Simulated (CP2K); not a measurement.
The system is ZrB.

```
Zr B
1.0
     2.79111    0.00000    0.00000
    -0.03434    2.79090    0.00000
     0.00000    0.00000    4.01395
Zr B
1 1
Direct
  0.00000 0.00000 0.50000
  0.50000 0.50000 0.50000
```

The cell was built by a generator and needn't be a form met in nature.

Base run:

```yaml
Program: CP2K 2026.2
Functional: LDA
Potentials_or_basis: POTENTIAL_UZH Zr GTH-PBE-q12, B GTH-PBE-q3; TZVP-MOLOPT-PBE-GTH basis
Density_cutoff: 9524 eV
k_mesh: 10 × 10 × 7
Occupations: fermi-dirac, width 0.05 eV
Spin: no spin polarisation
```

Its results: band gap on the k mesh none (metal or under the smearing width); pressure 72.8 GPa.

After a change of settings the same cell gave: band gap on the k mesh none (metal or under the smearing width); pressure 78.7 GPa. Which change was it?
A. functional from LDA to PBEsol
B. functional from LDA to vdW-DF2
C. functional from LDA to WC
D. functional from LDA to r2SCAN

D.

Caveats: the potentials were made for another functional, which shifts forces and pressure; the pressure on the cell as given is tens of GPa; the basis of atomic orbitals isn't converged, which shifts pressures, moduli and gaps.

Timing: 7 timed runs behind this (inputs of 2 atoms) took 1.9 to 4.6 min of wall time each (median 2 min), on one thread of Arm Neoverse V2. For example: WC band structure, 1.9 min; PBEsol band structure, 1.9 min; vdW-DF2 band structure, 2 min; r2SCAN band structure, 4.6 min. Each time covers all that its run computed. The hosts were shared, so the times are rough.
